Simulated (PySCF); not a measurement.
# LiGe⁻ (triplet): spin, charge, geometry and surroundings, part 2 of 3

PySCF 2.14.0; each run moves one setting of the base script, with the edits that it forces. The steps go on from the part before.

**6. Bond 4.391 Å**

Edit 4 changes bond length: 2.927 Å → 4.391 Å.

Contents of input.py:

```python
from pyscf import gto, scf, cc

mol = gto.M(
    atom='Li 0 0 0; Ge 0 0 4.391',
    basis='ano-rcc-vdzp',
    charge=-1,
    spin=2,
    verbose=4,
)
mf = scf.UHF(mol)
mf = mf.sfx2c1e()
mf.kernel()
mycc = cc.CCSD(mf, frozen=9)
mycc.kernel()
e = mycc.eaccsd(nroots=6)[0]
print('roots (eV) =', (e*27.211386).round(3))
mf.dip_moment()
print('orbital energies (hartree):', [e[max(0, n-3):n+3].round(4) for e, n in zip(mf.mo_energy, mol.nelec)])
```

The run is started by

```console
> OMP_NUM_THREADS=1 python input.py
```

The program printed:

```text
[... 11 set-up lines left out, the same as in an earlier log ...]
[INPUT]  2 Ge     0.000000000000   0.000000000000   4.391000000000 AA    0.000000000000   0.000000000000   8.297787412965 Bohr   0.0
[... 1 set-up line left out, the same as in an earlier log ...]
nuclear repulsion = 11.5693491797586
[... 26 set-up lines left out, the same as in an earlier log ...]
init E= -2104.20767499425
[... the frontier-level lines of each cycle are left out ...]

cycle= 1 E= -2104.47493725094  delta_E= -0.267  |g|= 0.0861  |ddm|= 1.33
cycle= 2 E= -2104.48666169135  delta_E= -0.0117  |g|= 0.0378  |ddm|= 0.25
cycle= 3 E= -2104.49036527899  delta_E= -0.0037  |g|= 0.0228  |ddm|= 0.113
cycle= 4 E= -2104.49593900703  delta_E= -0.00557  |g|= 0.0269  |ddm|= 0.162
cycle= 5 E= -2104.49485270868  delta_E= 0.00109  |g|= 0.0259  |ddm|= 0.0287
cycle= 6 E= -2104.48641543914  delta_E= 0.00844  |g|= 0.00932  |ddm|= 0.428
cycle= 7 E= -2104.48678161486  delta_E= -0.000366  |g|= 0.00674  |ddm|= 0.0644
cycle= 8 E= -2104.48689187866  delta_E= -0.00011  |g|= 0.00416  |ddm|= 0.0379
cycle= 9 E= -2104.48707195609  delta_E= -0.00018  |g|= 0.00251  |ddm|= 0.0638
cycle= 10 E= -2104.48722574302  delta_E= -0.000154  |g|= 0.000987  |ddm|= 0.0823
cycle= 11 E= -2104.48724141444  delta_E= -1.57e-05  |g|= 0.000611  |ddm|= 0.0254
cycle= 12 E= -2104.48724322146  delta_E= -1.81e-06  |g|= 0.000158  |ddm|= 0.0106
cycle= 13 E= -2104.48724327962  delta_E= -5.82e-08  |g|= 5.81e-05  |ddm|= 0.001
cycle= 14 E= -2104.48724329469  delta_E= -1.51e-08  |g|= 1.4e-05  |ddm|= 0.000981
cycle= 15 E= -2104.48724329532  delta_E= -6.37e-10  |g|= 4.38e-06  |ddm|= 0.000144
Extra cycle  E= -2104.48724329556  delta_E= -2.41e-10  |g|= 5.97e-06  |ddm|= 3.29e-05
converged SCF energy = -2104.48724329556  <S^2> = 2.0917207  2S+1 = 3.0605363

******** <class 'pyscf.cc.uccsd.UCCSD'> ********
CC2 = 0
CCSD nocc = (np.int64(10), np.int64(8)), nmo = (32, 32)
frozen orbitals 9
max_cycle = 50
direct = 0
conv_tol = 1e-07
conv_tol_normt = 1e-06
diis_space = 6
diis_start_cycle = 0
diis_start_energy_diff = 1e+09
Init t2, MP2 energy = -0.228573987966423
Init E_corr(UCCSD) = -0.228573988196024
cycle = 1  E_corr(UCCSD) = -0.217674432335125  dE = 0.0108995559  norm(t1,t2) = 0.13059
cycle = 2  E_corr(UCCSD) = -0.228855192153663  dE = -0.0111807598  norm(t1,t2) = 0.0825699
cycle = 3  E_corr(UCCSD) = -0.230930436253625  dE = -0.0020752441  norm(t1,t2) = 0.0707834
cycle = 4  E_corr(UCCSD) = -0.236627077101905  dE = -0.00569664085  norm(t1,t2) = 0.059738
cycle = 5  E_corr(UCCSD) = -0.239668780497488  dE = -0.0030417034  norm(t1,t2) = 0.0509605
cycle = 6  E_corr(UCCSD) = -0.24346505009022  dE = -0.00379626959  norm(t1,t2) = 0.0413391
cycle = 7  E_corr(UCCSD) = -0.240448232575169  dE = 0.00301681752  norm(t1,t2) = 0.0321832
cycle = 8  E_corr(UCCSD) = -0.243653897882964  dE = -0.00320566531  norm(t1,t2) = 0.0220597
cycle = 9  E_corr(UCCSD) = -0.243157940570264  dE = 0.000495957313  norm(t1,t2) = 0.00906164
cycle = 10  E_corr(UCCSD) = -0.244176704125108  dE = -0.00101876355  norm(t1,t2) = 0.00689256
[... 11 lines of further cycles left out ...]
cycle = 22  E_corr(UCCSD) = -0.244267240360093  dE = -9.314587e-08  norm(t1,t2) = 1.05607e-05
cycle = 23  E_corr(UCCSD) = -0.244267537836608  dE = -2.97476515e-07  norm(t1,t2) = 5.37668e-06
cycle = 24  E_corr(UCCSD) = -0.244267500995615  dE = 3.68409929e-08  norm(t1,t2) = 3.86709e-06
cycle = 25  E_corr(UCCSD) = -0.244267595164835  dE = -9.41692204e-08  norm(t1,t2) = 3.07605e-06
cycle = 26  E_corr(UCCSD) = -0.24426761553461  dE = -2.03697754e-08  norm(t1,t2) = 2.51752e-06
cycle = 27  E_corr(UCCSD) = -0.244267605472048  dE = 1.00625628e-08  norm(t1,t2) = 2.03442e-06
cycle = 28  E_corr(UCCSD) = -0.244267616563301  dE = -1.10912532e-08  norm(t1,t2) = 1.66583e-06
cycle = 29  E_corr(UCCSD) = -0.244267622988527  dE = -6.42522618e-09  norm(t1,t2) = 1.36772e-06
cycle = 30  E_corr(UCCSD) = -0.244267692681135  dE = -6.96926083e-08  norm(t1,t2) = 1.12182e-06
cycle = 31  E_corr(UCCSD) = -0.244267730892036  dE = -3.82109007e-08  norm(t1,t2) = 7.27382e-07
UCCSD converged
E(UCCSD) = -2104.731511026455  E_corr = -0.244267730892036

******** <class 'pyscf.cc.eom_uccsd.EOMEA'> ********
max_space = 20
max_cycle = 50
conv_tol = 1e-07
partition = None
EOM-CCSD root 0 E = 0.1362585545934848  qpwt = 0.891818  conv = True
EOM-CCSD root 1 E = 0.156437855457457  qpwt = 0.744944  conv = True
EOM-CCSD root 2 E = 0.1564378802199034  qpwt = 0.744944  conv = True
EOM-CCSD root 3 E = 0.1625073655666558  qpwt = 0.282627  conv = True
EOM-CCSD root 4 E = 0.1625084165113898  qpwt = 0.282645  conv = True
EOM-CCSD root 5 E = 0.1644409080100899  qpwt = 0.580361  conv = True
roots (eV) = [3.708 4.257 4.257 4.422 4.422 4.475]
Dipole moment(X, Y, Z, Debye): -0.00000,  0.00000, -7.99493
orbital energies (hartree): [array([-0.1164, -0.1164,  0.0039,  0.1414,  0.2185,  0.2185]), array([-1.4045, -0.3143,  0.002 ,  0.1835,  0.2107,  0.2107])]
```

It took 7.4 s on 1 thread of Arm Neoverse V2, shared host.

This run: E(SCF) = -2104.487243 Eh (+0.5728 eV from the base), 15 cycles, E(CCSD) − E(SCF) = -0.24427 Eh, ⟨S²⟩ = 2.092, attachment roots 3.708, 4.257, 4.257, 4.422, 4.422 eV.

**7. Electric field 0.001 a.u.**

Edit 5 changes electric field: none → 0.001 a.u.

Contents of input.py:

```python
from pyscf import gto, scf, cc

mol = gto.M(
    atom='Li 0 0 0; Ge 0 0 2.927',
    basis='ano-rcc-vdzp',
    charge=-1,
    spin=2,
    verbose=4,
)
mf = scf.UHF(mol)
mf = mf.sfx2c1e()
field = 0.001  # electric field along z, atomic units
h = mf.get_hcore() + field*mol.intor('int1e_r')[2]
mf.get_hcore = lambda *args: h
e_nuc = mol.energy_nuc() - field*mol.atom_charges() @ mol.atom_coords()[:, 2]
mf.energy_nuc = lambda *args: e_nuc
mf.kernel()
mycc = cc.CCSD(mf, frozen=9)
mycc.kernel()
e = mycc.eaccsd(nroots=6)[0]
print('roots (eV) =', (e*27.211386).round(3))
mf.dip_moment()
print('orbital energies (hartree):', [e[max(0, n-3):n+3].round(4) for e, n in zip(mf.mo_energy, mol.nelec)])
```

The run is started by

```console
> OMP_NUM_THREADS=1 python input.py
```

The program printed:

```text
[... 40 set-up lines left out, the same as in an earlier log ...]
init E= -2104.27651835681
[... the frontier-level lines of each cycle are left out ...]

cycle= 1 E= -2104.49324196564  delta_E= -0.217  |g|= 0.0889  |ddm|= 1.29
cycle= 2 E= -2104.50466398922  delta_E= -0.0114  |g|= 0.0341  |ddm|= 0.31
cycle= 3 E= -2104.50872137441  delta_E= -0.00406  |g|= 0.0256  |ddm|= 0.129
cycle= 4 E= -2104.51257850132  delta_E= -0.00386  |g|= 0.0279  |ddm|= 0.109
cycle= 5 E= -2104.51276082334  delta_E= -0.000182  |g|= 0.0281  |ddm|= 0.0047
cycle= 6 E= -2104.5042770606  delta_E= 0.00848  |g|= 0.0114  |ddm|= 0.372
cycle= 7 E= -2104.50473224524  delta_E= -0.000455  |g|= 0.0056  |ddm|= 0.0707
cycle= 8 E= -2104.50487492855  delta_E= -0.000143  |g|= 0.00168  |ddm|= 0.0728
cycle= 9 E= -2104.5048916784  delta_E= -1.67e-05  |g|= 0.000684  |ddm|= 0.0194
cycle= 10 E= -2104.50489526542  delta_E= -3.59e-06  |g|= 0.000333  |ddm|= 0.00889
cycle= 11 E= -2104.50489594872  delta_E= -6.83e-07  |g|= 7.52e-05  |ddm|= 0.0048
cycle= 12 E= -2104.50489597772  delta_E= -2.9e-08  |g|= 2.58e-05  |ddm|= 0.000948
cycle= 13 E= -2104.50489597792  delta_E= -2.08e-10  |g|= 9.48e-06  |ddm|= 0.000219
Extra cycle  E= -2104.50489597808  delta_E= -1.59e-10  |g|= 6.26e-06  |ddm|= 2.39e-05
converged SCF energy = -2104.50489597808  <S^2> = 2.0346853  2S+1 = 3.0230351

******** <class 'pyscf.cc.uccsd.UCCSD'> ********
CC2 = 0
CCSD nocc = (np.int64(10), np.int64(8)), nmo = (32, 32)
frozen orbitals 9
max_cycle = 50
direct = 0
conv_tol = 1e-07
conv_tol_normt = 1e-06
diis_space = 6
diis_start_cycle = 0
diis_start_energy_diff = 1e+09
Init t2, MP2 energy = -0.241315980408864
Init E_corr(UCCSD) = -0.241315980450815
cycle = 1  E_corr(UCCSD) = -0.229780293587764  dE = 0.0115356869  norm(t1,t2) = 0.117983
cycle = 2  E_corr(UCCSD) = -0.240855637447126  dE = -0.0110753439  norm(t1,t2) = 0.0799351
cycle = 3  E_corr(UCCSD) = -0.245059399809625  dE = -0.00420376236  norm(t1,t2) = 0.0658581
cycle = 4  E_corr(UCCSD) = -0.250870263717641  dE = -0.00581086391  norm(t1,t2) = 0.0483899
cycle = 5  E_corr(UCCSD) = -0.252245300717227  dE = -0.001375037  norm(t1,t2) = 0.0393236
cycle = 6  E_corr(UCCSD) = -0.254762749758303  dE = -0.00251744904  norm(t1,t2) = 0.024267
cycle = 7  E_corr(UCCSD) = -0.254475418042469  dE = 0.000287331716  norm(t1,t2) = 0.0125701
cycle = 8  E_corr(UCCSD) = -0.255298283282529  dE = -0.00082286524  norm(t1,t2) = 0.00936461
cycle = 9  E_corr(UCCSD) = -0.255131154052237  dE = 0.00016712923  norm(t1,t2) = 0.00677668
cycle = 10  E_corr(UCCSD) = -0.255438278420377  dE = -0.000307124368  norm(t1,t2) = 0.00524098
[... 6 lines of further cycles left out ...]
cycle = 17  E_corr(UCCSD) = -0.255687174589389  dE = 2.24413541e-06  norm(t1,t2) = 0.000102857
cycle = 18  E_corr(UCCSD) = -0.255684170891704  dE = 3.00369768e-06  norm(t1,t2) = 6.22387e-05
cycle = 19  E_corr(UCCSD) = -0.25568132721787  dE = 2.84367383e-06  norm(t1,t2) = 3.29297e-05
cycle = 20  E_corr(UCCSD) = -0.255680809639684  dE = 5.17578186e-07  norm(t1,t2) = 1.63608e-05
cycle = 21  E_corr(UCCSD) = -0.255680237573689  dE = 5.72065995e-07  norm(t1,t2) = 1.03827e-05
cycle = 22  E_corr(UCCSD) = -0.25568031286114  dE = -7.52874511e-08  norm(t1,t2) = 4.90381e-06
cycle = 23  E_corr(UCCSD) = -0.255680362605371  dE = -4.97442306e-08  norm(t1,t2) = 2.52295e-06
cycle = 24  E_corr(UCCSD) = -0.255680353839638  dE = 8.76573236e-09  norm(t1,t2) = 1.59045e-06
cycle = 25  E_corr(UCCSD) = -0.255680365191599  dE = -1.13519604e-08  norm(t1,t2) = 1.06944e-06
cycle = 26  E_corr(UCCSD) = -0.255680348465318  dE = 1.67262806e-08  norm(t1,t2) = 7.20085e-07
UCCSD converged
E(UCCSD) = -2104.760576326547  E_corr = -0.2556803484653181

******** <class 'pyscf.cc.eom_uccsd.EOMEA'> ********
max_space = 20
max_cycle = 50
conv_tol = 1e-07
partition = None
EOM-CCSD root 0 E = 0.1807334792749723  qpwt = 0.872075  conv = True
EOM-CCSD root 1 E = 0.1821729139434496  qpwt = 0.906035  conv = True
EOM-CCSD root 2 E = 0.1821729496657792  qpwt = 0.906035  conv = True
EOM-CCSD root 3 E = 0.1944230089167742  qpwt = 0.885372  conv = True
EOM-CCSD root 4 E = 0.2032111471066679  qpwt = 0.432877  conv = True
EOM-CCSD root 5 E = 0.2032127046965585  qpwt = 0.432946  conv = True
roots (eV) = [4.918 4.957 4.957 5.291 5.53  5.53 ]
Dipole moment(X, Y, Z, Debye): -0.00000, -0.00000, -8.25342
orbital energies (hartree): [array([-0.0643, -0.0643, -0.0114,  0.1752,  0.2246,  0.2246]), array([-1.3501e+00, -2.8120e-01, -2.0000e-04,  1.9020e-01,  2.1480e-01,
        2.1480e-01])]
```

Wall time 6.7 s (1 thread of Arm Neoverse V2, shared host).

This run: E(SCF) = -2104.504896 Eh, 13 cycles, E(CCSD) − E(SCF) = -0.25568 Eh, ⟨S²⟩ = 2.035, attachment roots 4.918, 4.957, 4.957, 5.291, 5.530 eV.

[end of part 2 of 3]
